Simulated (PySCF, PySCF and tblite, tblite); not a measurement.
**C6H22O9Si4: conformers and averaged spectra**

Aim: find the conformers of C6H22O9Si4 (`CO[SiH](OC)O[Si@@H](OC)O[Si@@H](OC)O[SiH](OC)OC`), weigh them, and average their properties.

Computed with tblite 0.8.0 (tight binding) and PySCF 2.14.0 (DFT, with response routines of our own); each step states its level. Atoms count from 0 throughout.

## 1. The molecule as given

41 atoms, charge 0, multiplicity 1; geometry from: MMFF94s geometry.

Bonds of the start (Å): C0–H19 1.09, C0–H20 1.11, C0–H21 1.10, C0–O1 1.40, C12–H31 1.10, C12–H32 1.11, C12–H33 1.09, C16–H35 1.09, C16–H36 1.10, C16–H37 1.10, C18–H38 1.08, C18–H39 1.09, C18–H40 1.09, C4–H23 1.09, C4–H24 1.10, C4–H25 1.10, C8–H27 1.10, C8–H28 1.09, C8–H29 1.09, O11–C12 1.41, O13–Si14 1.65, O15–C16 1.42, O17–C18 1.43, O1–Si2 1.66 and more.

## 2. GFN2-xTB relaxation, conformer 1

The job: settings as JSON, then the geometry in Å.

```
{"job": {"xc": "GFN2-xTB", "basis": "xTB", "kind": "relax"}, "charge": 0, "multiplicity": 1}
C      3.355100     0.733400    -1.069400
O      3.765400     0.359200     0.220200
Si     2.713500     0.515400     1.495900
O      2.309800     2.132000     1.662000
C      3.310500     3.005200     2.157400
O      1.333700    -0.353600     1.204900
Si     0.818200    -1.902300     1.367700
O      0.772000    -2.323400     2.980200
C      0.233200    -3.596700     3.323500
O     -0.675800    -2.083400     0.698000
Si    -1.407100    -1.829800    -0.759200
O     -2.718400    -2.842500    -0.900900
C     -3.490800    -2.774600    -2.080200
O     -1.881300    -0.261500    -0.906300
Si    -1.327000     1.143700    -1.569300
O     -1.949200     1.312900    -3.088500
C     -3.306000     1.692600    -3.228600
O     -1.757300     2.428400    -0.632900
C     -1.019500     2.675900     0.561500
H      4.198200     0.613800    -1.745000
H      3.037900     1.794900    -1.097400
H      2.532800     0.096100    -1.423100
H      3.365800     0.063700     2.747000
H      3.636900     2.718500     3.155200
H      4.168500     3.054300     1.469600
H      2.869500     4.009400     2.214100
H      1.760600    -2.808900     0.680300
H     -0.834800    -3.658700     3.065700
H      0.316100    -3.712700     4.405300
H      0.788900    -4.408500     2.856400
H     -0.450600    -2.156700    -1.846700
H     -3.970400    -1.795700    -2.198500
H     -2.879800    -3.000600    -2.976000
H     -4.270500    -3.533900    -2.016100
H      0.155100     1.084200    -1.672800
H     -3.480700     2.698600    -2.835300
H     -3.974700     0.967000    -2.752500
H     -3.550300     1.711500    -4.301000
H     -1.474800     3.514400     1.075900
H     -1.057000     1.815900     1.234800
H      0.017500     2.938600     0.332500
```

Run with:

```sh
OMP_NUM_THREADS=1 python ens_run.py task.json out
```

One launch serves the whole session.

Output:

```text
step      E/eV     max force
  0   -1854.86266    1.470
  1   -1855.03072    0.864
  2   -1855.17959    0.650
  3   -1855.22386    0.412
  4   -1855.26328    0.389
  5   -1855.29887    0.413
  6   -1855.36277    0.578
  7   -1855.41442    0.495
  8   -1855.44969    0.309
  9   -1855.47215    0.261
 10   -1855.49351    0.300
 11   -1855.51679    0.336
 12   -1855.53996    0.311
 13   -1855.55911    0.283
 14   -1855.57497    0.248
 15   -1855.59115    0.280
 16   -1855.60671    0.272
 17   -1855.61852    0.264
 18   -1855.62744    0.188
 19   -1855.63491    0.136
 20   -1855.64154    0.135
 21   -1855.64777    0.171
 22   -1855.65335    0.162
 23   -1855.65857    0.151
 24   -1855.66395    0.149
 25   -1855.66899    0.141
 26   -1855.67311    0.104
 27   -1855.67618    0.083
 28   -1855.67829    0.070
 29   -1855.67991    0.070
 30   -1855.68161    0.077
 31   -1855.68375    0.097
 32   -1855.68625    0.095
 33   -1855.68854    0.085
 34   -1855.69037    0.096
 35   -1855.69220    0.098
 36   -1855.69457    0.093
 37   -1855.69722    0.095
 38   -1855.69951    0.096
 39   -1855.70141    0.096
 40   -1855.70347    0.089
 41   -1855.70625    0.116
 42   -1855.70957    0.108
 43   -1855.71267    0.097
 44   -1855.71547    0.100
 45   -1855.71866    0.111
 46   -1855.72259    0.122
 47   -1855.72653    0.110
 48   -1855.72948    0.086
 49   -1855.73163    0.086
 50   -1855.73383    0.090
 51   -1855.73647    0.093
 52   -1855.73907    0.085
 53   -1855.74122    0.090
 54   -1855.74322    0.094
 55   -1855.74558    0.103
 56   -1855.74850    0.117
 57   -1855.75129    0.111
 58   -1855.75454    0.094
 59   -1855.75781    0.104
 60   -1855.76180    0.111
 61   -1855.76582    0.118
 62   -1855.77095    0.114
 63   -1855.77564    0.116
 64   -1855.77999    0.132
 65   -1855.78327    0.130
 66   -1855.78618    0.094
 67   -1855.78882    0.081
 68   -1855.79164    0.099
 69   -1855.79322    0.122
 70   -1855.79696    0.134
 71   -1855.80029    0.105
 72   -1855.80333    0.073
 73   -1855.80541    0.073
 74   -1855.80679    0.061
 75   -1855.80790    0.067
 76   -1855.80894    0.057
 77   -1855.81070    0.061
 78   -1855.81210    0.071
 79   -1855.81472    0.077
 80   -1855.81729    0.086
 81   -1855.82030    0.099
 82   -1855.82332    0.095
 83   -1855.82647    0.111
 84   -1855.82762    0.140
 85   -1855.83238    0.104
 86   -1855.83550    0.106
 87   -1855.83926    0.099
 88   -1855.84141    0.099
 89   -1855.84438    0.115
 90   -1855.84747    0.134
 91   -1855.85158    0.106
 92   -1855.85470    0.132
 93   -1855.85818    0.128
 94   -1855.86186    0.103
 95   -1855.86630    0.129
 96   -1855.87035    0.131
 97   -1855.87426    0.130
 98   -1855.87756    0.095
 99   -1855.88216    0.097
100   -1855.88566    0.104
101   -1855.89123    0.109
102   -1855.89537    0.131
103   -1855.89891    0.117
104   -1855.90254    0.158
105   -1855.90682    0.160
106   -1855.91319    0.135
107   -1855.91744    0.150
108   -1855.92350    0.177
109   -1855.92994    0.150
110   -1855.93478    0.196
111   -1855.93974    0.149
112   -1855.94443    0.155
113   -1855.95225    0.127
114   -1855.95726    0.144
115   -1855.96557    0.163
116   -1855.97153    0.167
117   -1855.97639    0.145
118   -1855.98117    0.112
119   -1855.98613    0.108
120   -1855.99110    0.138
121   -1855.99511    0.119
122   -1855.99811    0.104
123   -1856.00064    0.089
124   -1856.00302    0.102
125   -1856.00564    0.117
126   -1856.00837    0.090
127   -1856.01158    0.088
128   -1856.01383    0.092
129   -1856.01708    0.107
130   -1856.01997    0.087
131   -1856.02254    0.093
132   -1856.02461    0.100
133   -1856.02676    0.078
134   -1856.02910    0.098
135   -1856.03154    0.103
136   -1856.03391    0.099
137   -1856.03601    0.111
138   -1856.03789    0.092
139   -1856.03973    0.064
140   -1856.04195    0.068
141   -1856.04343    0.070
142   -1856.04509    0.073
143   -1856.04626    0.065
144   -1856.04737    0.064
145   -1856.04858    0.069
146   -1856.05013    0.067
147   -1856.05187    0.059
148   -1856.05354    0.073
149   -1856.05507    0.075
150   -1856.05666    0.070
151   -1856.05666    0.070
152   -1856.05736    0.061
153   -1856.05883    0.065
154   -1856.05948    0.069
155   -1856.06077    0.061
156   -1856.06151    0.043
157   -1856.06230    0.051
158   -1856.06309    0.052
159   -1856.06406    0.071
160   -1856.06501    0.069
161   -1856.06590    0.064
162   -1856.06683    0.062
163   -1856.06789    0.066
164   -1856.06901    0.065
165   -1856.07008    0.068
166   -1856.07113    0.060
167   -1856.07220    0.068
168   -1856.07327    0.058
169   -1856.07425    0.055
170   -1856.07509    0.051
171   -1856.07588    0.055
172   -1856.07667    0.058
173   -1856.07743    0.053
174   -1856.07816    0.048
175   -1856.07895    0.049
176   -1856.07986    0.059
177   -1856.08093    0.060
178   -1856.08222    0.073
179   -1856.08385    0.089
180   -1856.08589    0.095
181   -1856.08820    0.086
182   -1856.09046    0.081
183   -1856.09263    0.098
184   -1856.09506    0.121
185   -1856.09816    0.156
186   -1856.10213    0.137
187   -1856.10576    0.247
188   -1856.11094    0.169
189   -1856.11689    0.154
190   -1856.12819    0.243
191   -1856.13147    0.112
192   -1856.13601    0.104
193   -1856.14021    0.120
194   -1856.14248    0.124
195   -1856.14754    0.138
196   -1856.15218    0.134
197   -1856.15620    0.111
198   -1856.15956    0.106
199   -1856.16238    0.092
200   -1856.16449    0.103
201   -1856.16644    0.102
202   -1856.16857    0.076
203   -1856.17127    0.081
204   -1856.17299    0.078
205   -1856.17570    0.082
206   -1856.17810    0.071
207   -1856.18034    0.078
208   -1856.18213    0.075
209   -1856.18381    0.075
210   -1856.18547    0.070
211   -1856.18723    0.090
212   -1856.18913    0.115
213   -1856.19103    0.103
214   -1856.19299    0.079
215   -1856.19467    0.081
216   -1856.19611    0.069
217   -1856.19752    0.062
218   -1856.19933    0.070
219   -1856.20097    0.071
220   -1856.20239    0.067
221   -1856.20369    0.068
222   -1856.20519    0.065
223   -1856.20689    0.077
224   -1856.20863    0.097
225   -1856.21028    0.106
226   -1856.21218    0.091
227   -1856.21462    0.093
228   -1856.21816    0.088
229   -1856.22113    0.097
230   -1856.22301    0.087
231   -1856.22509    0.072
232   -1856.22754    0.075
233   -1856.22967    0.071
234   -1856.23117    0.070
235   -1856.23239    0.072
236   -1856.23391    0.067
237   -1856.23593    0.063
238   -1856.23748    0.058
239   -1856.23854    0.060
240   -1856.23970    0.064
241   -1856.24097    0.071
242   -1856.24215    0.058
243   -1856.24309    0.061
244   -1856.24395    0.060
245   -1856.24493    0.059
246   -1856.24618    0.058
247   -1856.24772    0.057
248   -1856.24867    0.056
249   -1856.24996    0.058
250   -1856.25115    0.067
251   -1856.25243    0.064
252   -1856.25379    0.068
253   -1856.25530    0.067
254   -1856.25687    0.073
255   -1856.25836    0.075
256   -1856.25959    0.083
257   -1856.26060    0.074
258   -1856.26170    0.070
259   -1856.26321    0.069
260   -1856.26425    0.056
261   -1856.26537    0.055
262   -1856.26623    0.045
263   -1856.26713    0.051
264   -1856.26816    0.075
265   -1856.26940    0.081
266   -1856.27067    0.077
267   -1856.27193    0.067
268   -1856.27324    0.063
269   -1856.27470    0.065
270   -1856.27604    0.057
271   -1856.27716    0.056
272   -1856.27808    0.064
273   -1856.27906    0.069
274   -1856.28004    0.059
275   -1856.28080    0.041
276   -1856.28135    0.037
277   -1856.28194    0.047
278   -1856.28269    0.054
279   -1856.28353    0.048
280   -1856.28432    0.048
281   -1856.28504    0.047
282   -1856.28576    0.048
283   -1856.28647    0.046
284   -1856.28714    0.046
285   -1856.28777    0.039
286   -1856.28844    0.045
287   -1856.28911    0.048
288   -1856.28976    0.055
289   -1856.29043    0.056
290   -1856.29124    0.058
291   -1856.29220    0.062
292   -1856.29315    0.062
293   -1856.29397    0.058
294   -1856.29463    0.046
295   -1856.29530    0.047
296   -1856.29594    0.040
297   -1856.29649    0.041
298   -1856.29695    0.041
299   -1856.29750    0.044
300   -1856.29817    0.052
301   -1856.29889    0.046
302   -1856.29949    0.044
303   -1856.29994    0.040
304   -1856.30030    0.030
305   -1856.30062    0.026
306   -1856.30088    0.027
307   -1856.30109    0.032
308   -1856.30129    0.027
309   -1856.30149    0.023
310   -1856.30170    0.035
311   -1856.30192    0.038
312   -1856.30215    0.033
313   -1856.30237    0.028
314   -1856.30262    0.030
315   -1856.30290    0.038
316   -1856.30321    0.034
317   -1856.30354    0.030
318   -1856.30390    0.037
319   -1856.30431    0.049
320   -1856.30479    0.048
321   -1856.30529    0.037
322   -1856.30579    0.039
323   -1856.30628    0.043
324   -1856.30674    0.040
325   -1856.30715    0.038
326   -1856.30748    0.027
327   -1856.30770    0.024
328   -1856.30786    0.025
329   -1856.30802    0.024
330   -1856.30820    0.028
331   -1856.30838    0.031
332   -1856.30854    0.028
333   -1856.30870    0.023
334   -1856.30887    0.020
335   -1856.30903    0.025
336   -1856.30917    0.028
337   -1856.30928    0.022
338   -1856.30941    0.018
339   -1856.30955    0.024
340   -1856.30969    0.027
341   -1856.30979    0.021
342   -1856.30987    0.017
343   -1856.30994    0.015
344   -1856.31001    0.019
345   -1856.31008    0.020
346   -1856.31014    0.014
347   -1856.31019    0.013
348   -1856.31026    0.016
349   -1856.31033    0.017
350   -1856.31040    0.016
351   -1856.31046    0.013
352   -1856.31052    0.013
353   -1856.31058    0.012
354   -1856.31064    0.014
355   -1856.31070    0.013
356   -1856.31074    0.015
357   -1856.31079    0.015
358   -1856.31084    0.013
359   -1856.31090    0.015
360   -1856.31095    0.016
361   -1856.31101    0.014
362   -1856.31107    0.016
363   -1856.31114    0.016
364   -1856.31121    0.018
365   -1856.31127    0.018
366   -1856.31132    0.014
367   -1856.31137    0.013
368   -1856.31141    0.011
369   -1856.31145    0.012
370   -1856.31148    0.010
371   -1856.31151    0.012
372   -1856.31153    0.011
373   -1856.31156    0.010
374   -1856.31159    0.009
375   -1856.31161    0.009
376   -1856.31164    0.008
377   -1856.31166    0.009
378   -1856.31168    0.007
379   -1856.31170    0.007
380   -1856.31172    0.009
381   -1856.31174    0.010
382   -1856.31176    0.010
383   -1856.31178    0.011
384   -1856.31181    0.011
385   -1856.31184    0.012
386   -1856.31187    0.009
387   -1856.31189    0.008
388   -1856.31191    0.008
389   -1856.31192    0.009
390   -1856.31194    0.009
391   -1856.31196    0.009
392   -1856.31197    0.008
393   -1856.31199    0.007
394   -1856.31200    0.005
395   -1856.31201    0.005
396   -1856.31201    0.004
```

Run time: 22 s. Hardware: 1 thread of Intel Xeon Platinum 8375C at 2.90GHz, shared host.

The energy fell by 1.449 eV, and the atoms moved 1.52 Å (root mean square).

(Part 1 of 4 ends here.)
